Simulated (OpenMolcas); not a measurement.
# Cr²⁺ among point charges: CASSCF and CASPT2 levels and susceptibility

Aim: the splitting of the states of Cr²⁺ in the field of 6 point charges, its lowest levels with spin-orbit coupling and its magnetic susceptibility.

The numbers are computed with OpenMolcas 26.06 (state-averaged CASSCF and CASPT2, spin-orbit coupling by RASSI with atomic mean-field integrals), except any that are marked as measured or tabulated.

## Step 1: The atom as given

- Species: Cr²⁺ (chromium, Z = 24, 22 electrons)
- Basis: ANO-RCC-VDZP [5s4p2d1f], 34 functions
- Scalar Hamiltonian: DKH2, point nucleus
- Inactive shells: 1s 2s 2p 3s 3p
- Active space: 4 electrons in 5 orbitals (3d)
- Some configurations of this space: 3d⁴
- Orbitals: optimised for each spin and parity, averaged over all roots

The outer shells:

3d4
```
3d [↑ ][↑ ][↑ ][↑ ][  ]
```

The ion sits among 6 point charges of -1.5 e arranged as an octahedron (Oh), 1.99 Å from the ion.

The work runs as a chain of OpenMolcas steps in one folder; each step below is one input file. Labels, J, g values, rates, χT and fits are worked out afterwards by a script from the matrices that RASSI stores. The input lists half of the charges; inversion (Group=XYZ) makes the rest.

## Step 2: Basis and integrals

a.inp reads:

```
&GATEWAY
Coord
1

Cr 0.0 0.0 0.0
Basis=ANO-RCC-VDZP
Group=XYZ
NoMove
AngMom=0.0 0.0 0.0
AMFI
XField
3 Angstrom 0
1.990000 0.000000 0.000000 -1.500000
0.000000 1.990000 0.000000 -1.500000
0.000000 0.000000 1.990000 -1.500000
&SEWARD
```

On the command line:

```console
> OMP_NUM_THREADS=1 MOLCAS_MEM=1689 MOLCAS_PROJECT=a pymolcas a.inp > a.log
```

The log of the run:

```text
Basis set label: CR.ANO-RCC...5S4P2D1F.

      Electronic valence basis set:
      ------------------
      Associated Effective Charge  24.000000 au
      Associated Actual Charge     24.000000 au
      Nuclear Model: Point charge

      Shell  nPrim  nBasis  Cartesian Spherical Contaminant
         s      21       5        X
         p      15       4        X
         d      10       2                 X
         f       6       1                 X
                  Relativistic Douglas-Kroll-Hess integrals:
                    - DKH order of Hamiltonian: 2
                    - DKH order of Properties : 0
                  Atomic mean-field integrals
```

## Step 3: Reference wave functions, quintets of even parity, 5 roots

a.inp reads:

```
&RASSCF
FileOrb=start.orb
Symmetry=1
Spin=5
nActEl=4 0 0
Inactive=3 6
Ras2=5 0
CIRoot=5 5 1
SDav=5
CIMx=300
Iter=120 100
PrWF=0.3
OrbListing=Nothing
MaxOrb=0
>>> COPY $Project.JobIph JOB001
```

start.orb holds the contracted functions of the basis, ordered by shell, or the orbitals of the step before.

The log of the run, cut to the lines that bear on the results:

```text
[...]
      Number of active orbitals                  5
[...]
      Spin quantum number                      2.0
[...]
      Active orbitals                            5   0
[...]
      Number of CSFs                             5
      Number of root(s) required                 5
[...]
      Convergence after  9 iterations
[...]
      Natural orbitals and occupation numbers for root  1
      sym 1:   1.000000   1.000000   1.000000   1.000000   0.000000
      Natural orbitals and occupation numbers for root  2
      sym 1:   1.000000   1.000000  -0.000000   1.000000   1.000000
      Natural orbitals and occupation numbers for root  3
      sym 1:  -0.000000   1.000000   1.000000   1.000000   1.000000
::    RASSCF root number  1 Total energy:  -1053.67060186
::    RASSCF root number  2 Total energy:  -1053.67060186
::    RASSCF root number  3 Total energy:  -1053.64447318
::    RASSCF root number  4 Total energy:  -1053.64447318
::    RASSCF root number  5 Total energy:  -1053.64447318
```

## Step 4: CASSCF: triplets of even parity, 45 roots

a.inp reads:

```
&RASSCF
FileOrb=start.orb
Symmetry=1
Spin=3
nActEl=4 0 0
Inactive=3 6
Ras2=5 0
CIRoot=45 45 1
SDav=45
CIMx=300
Iter=120 100
PrWF=0.3
OrbListing=Nothing
MaxOrb=0
>>> COPY $Project.JobIph JOB002
```

On the command line:

```console
> OMP_NUM_THREADS=1 MOLCAS_MEM=1689 MOLCAS_PROJECT=a pymolcas a.inp > a.log
```

The log of the run, cut to the lines that bear on the results:

```text
[...]
      Number of active orbitals                  5
[...]
      Spin quantum number                      1.0
[...]
      Active orbitals                            5   0
[...]
      Number of CSFs                            45
      Number of root(s) required                45
[...]
      Convergence after  8 iterations
[...]
      Natural orbitals and occupation numbers for root  1
      sym 1:   0.042192   1.836353   0.990950   0.124531   1.005974
      Natural orbitals and occupation numbers for root  2
      sym 1:   0.041435   1.834001   1.006746   0.127140   0.990677
      Natural orbitals and occupation numbers for root  3
      sym 1:   0.133151   0.996552   1.827272   0.040540   1.002486
::    RASSCF root number  1 Total energy:  -1053.60002004
::    RASSCF root number  2 Total energy:  -1053.60002004
::    RASSCF root number  3 Total energy:  -1053.60002004
[...]
::    RASSCF root number 27 Total energy:  -1053.52450688
::    RASSCF root number 28 Total energy:  -1053.52313070
::    RASSCF root number 29 Total energy:  -1053.52313070
::    RASSCF root number 30 Total energy:  -1053.52313070
```

## Step 5: CASSCF: singlets of even parity, 50 roots

a.inp reads:

```
&RASSCF
FileOrb=start.orb
Symmetry=1
Spin=1
nActEl=4 0 0
Inactive=3 6
Ras2=5 0
CIRoot=50 50 1
SDav=50
CIMx=300
Iter=120 100
PrWF=0.3
OrbListing=Nothing
MaxOrb=0
>>> COPY $Project.JobIph JOB003
```

The log of the run, cut to the lines that bear on the results:

```text
[...]
      Number of active orbitals                  5
[...]
      Spin quantum number                      0.0
[...]
      Active orbitals                            5   0
[...]
      Number of CSFs                            50
      Number of root(s) required                50
[...]
      Convergence after  7 iterations
[...]
      Natural orbitals and occupation numbers for root  1
      sym 1:   1.768223   1.003439   0.132388   0.985912   0.110038
      Natural orbitals and occupation numbers for root  2
      sym 1:   1.826239   0.933048   1.054417   0.058173   0.128123
      Natural orbitals and occupation numbers for root  3
      sym 1:   0.126726   1.820647   0.889692   1.103307   0.059628
::    RASSCF root number  1 Total energy:  -1053.55652815
::    RASSCF root number  2 Total energy:  -1053.55652815
::    RASSCF root number  3 Total energy:  -1053.55652815
[...]
::    RASSCF root number 27 Total energy:  -1053.47219347
::    RASSCF root number 28 Total energy:  -1053.46005481
::    RASSCF root number 29 Total energy:  -1053.45721393
::    RASSCF root number 30 Total energy:  -1053.45721393
```

## Step 6: RASSI: spin-orbit coupling between the states

a.inp reads:

```
&RASSI
NrOfJobIphs=3 5 45 50
1 2 3 4 5
1 2 3 4 5 6 7 8 9 10 11 12 13 14 15 16 17 18 19 20 21 22 23 24 25 26 27
28 29 30 31 32 33 34 35 36 37 38 39 40 41 42 43 44 45
1 2 3 4 5 6 7 8 9 10 11 12 13 14 15 16 17 18 19 20 21 22 23 24 25 26 27
28 29 30 31 32 33 34 35 36 37 38 39 40 41 42 43 44 45 46 47 48 49 50
IphNames
JOB001
JOB002
JOB003
EJob
SpinOrbit
DIPRint=1.0
SOCoupling=1000.0
Subsets=2
Property=9
'ANGMOM' 1 'ANGMOM' 2 'ANGMOM' 3 'MLTPL  1' 1 'MLTPL  1' 2 'MLTPL  1' 3
'AMFI' 1 'AMFI' 2 'AMFI' 3
SOProperty=3
'ANGMOM' 1 'ANGMOM' 2 'ANGMOM' 3
```

The log of the run, cut to the lines that bear on the results:

```text
SPIN-FREE ENERGIES:
  (Shifted by EMIN (a.u.) =      -1053.6706018558)
 SF State       Relative EMIN(au)   Rel lowest level(eV)    D:o, cm**(-1)      L_eff
     1             0.0000000000        0.0000000000              0.0000         2.0
     2             0.0000000000        0.0000000000              0.0000         2.0
     3             0.0261286741        0.7109974434           5734.5811         2.0
     4             0.0261286741        0.7109974434           5734.5811         2.0
     5             0.0261286741        0.7109974434           5734.5811         2.0
     6             0.0705818170        1.9206290844          15490.9183         4.2
     7             0.0705818170        1.9206290844          15490.9183         4.2
     8             0.0705818170        1.9206290844          15490.9183         4.2
     9             0.0896644503        2.4398939889          19679.0722         4.9
    10             0.0896644503        2.4398939889          19679.0722         4.9
[...]
Eigenvalues of complex Hamiltonian:
   -----------------------------------
  (Shifted by EMIN (a.u.) =      -1053.6706018558)
 SO State       Relative EMIN(au)   Rel lowest level(eV)    D:o, cm**(-1)     J-value
     1            -0.0001452891        0.0000000000              0.0000         2.2
     2            -0.0001129828        0.0008790991              7.0904         2.6
     3            -0.0001129828        0.0008790991              7.0904         2.6
     4            -0.0001129828        0.0008790991              7.0904         1.5
     5            -0.0000807465        0.0017562943             14.1655         2.3
     6            -0.0000807465        0.0017562943             14.1655         2.3
     7            -0.0000519819        0.0025390180             20.4786         2.3
     8            -0.0000519819        0.0025390180             20.4786         2.3
     9            -0.0000519819        0.0025390180             20.4786         2.3
    10            -0.0000231177        0.0033244526             26.8135         2.4
    11             0.0255505294        0.6992188426           5639.5803         2.0
[...]
```

Time for these steps: 49 s (1 thread of Intel Xeon Platinum 8259CL at 2.50GHz (Skylake/Cascade Lake), shared host).

States without spin-orbit coupling:

| state | degeneracy | E (cm-1) | free-ion L (%) |
| --- | --- | --- | --- |
| 5E | 2 | 0 | D (100) |
| 5T2 | 3 | 5735 | D (100) |
| 3T1 | 3 | 15491 | H (57) |
| 3E | 2 | 19679 | H (96) |
| 3T1 | 3 | 20308 | H (44) |
| 3T2 | 3 | 20875 | H (49) |
| 3A2 | 1 | 22548 | F (100) |
| 3A1 | 1 | 23679 | G (100) |
| 1T2 | 3 | 25036 | G (50) |
| 3T1 | 3 | 25486 | H (66) |
| 1E | 2 | 25667 | I (82) |
| 3E | 2 | 26523 | G (86) |
| 3T2 | 3 | 26613 | H (46) |
| 3T1 | 3 | 28321 | G (53) |
| 1A1 | 1 | 28954 | G (43) |
| 1A2 | 1 | 29234 | I (98) |
| 1T2 | 3 | 29489 | I (61) |
| 1T1 | 3 | 30640 | I (52) |
| 3T2 | 3 | 32064 | G (78) |
| 3T1 | 3 | 32366 | F (40) |
| 3E | 2 | 33419 | D (87) |
| 1E | 2 | 34638 | G (73) |
| 1T2 | 3 | 34975 | I (88) |
| 3T2 | 3 | 35591 | D (92) |

With spin-orbit coupling:

| E (cm-1) | Degeneracy | Label | 2S+1 |
| --- | --- | --- | --- |
| 0.0 | 1 | A1 | 5 |
| 7.1 | 3 | T1 | 5 |
| 14.2 | 2 | E | 5 |
| 20.5 | 3 | T2 | 5 |
| 26.8 | 1 | A2 | 5 |
| 5640 | 3 | T2 | 5 |
| 5644 | 3 | T1 | 5 |
| 5649 | 1 | A1 | 5 |
| 5822 | 3 | T1 | 5 |
| 5824 | 2 | E | 5 |
| 5938 | 3 | T2 | 5 |
| 15389 | 1 | A1 | 3 |
| 15461 | 3 | T1 | 3 |
| 15552 | 3 | T2 | 3 |
| 15559 | 2 | E | 3 |
| 19692 | 3 | T2 | 3 |
| 19696 | 3 | T1 | 3 |
| 19976 | 1 | A1 | 3 |
| 20156 | 3 | T1 | 3 |
| 20520 | 3 | T2 | 3 |
| 20520 | 2 | E | 3 |
| 20818 | 2 | E | 3 |
| 20847 | 3 | T1 | 3 |
| 20949 | 3 | T2 | 3 |

The table of states holds 24 of 43 computed; the rest, higher up, is left out.

Powder χT (cm³ K/mol): 1.06 at 2 K, 2.06 at 5 K, 2.54 at 10 K, 2.76 at 20 K, 2.85 at 50 K, 2.88 at 100 K, 2.89 at 150 K, 2.91 at 200 K, 2.92 at 250 K, 2.93 at 300 K.

Orbitals of the lowest block (energies include the constant potential of the surroundings):

| shell | space | energy (hartree) | mean occupation | ⟨r²⟩ (bohr²) |
| --- | --- | --- | --- | --- |
| 1s | inactive | -220.4755 | 2.000 | 0.00539 |
| 2s | inactive | -25.0293 | 2.000 | 0.100 |
| 2p | inactive | -20.6671 | 6.000 | 0.0824 |
| 3s | inactive | -1.8063 | 2.000 | 0.931 |
| 3p | inactive | -0.5173 | 6.000 | 1.09 |
| 3d | RAS2 |  | 4.000 | 1.99 |

(Part 1 of 2 ends here.)
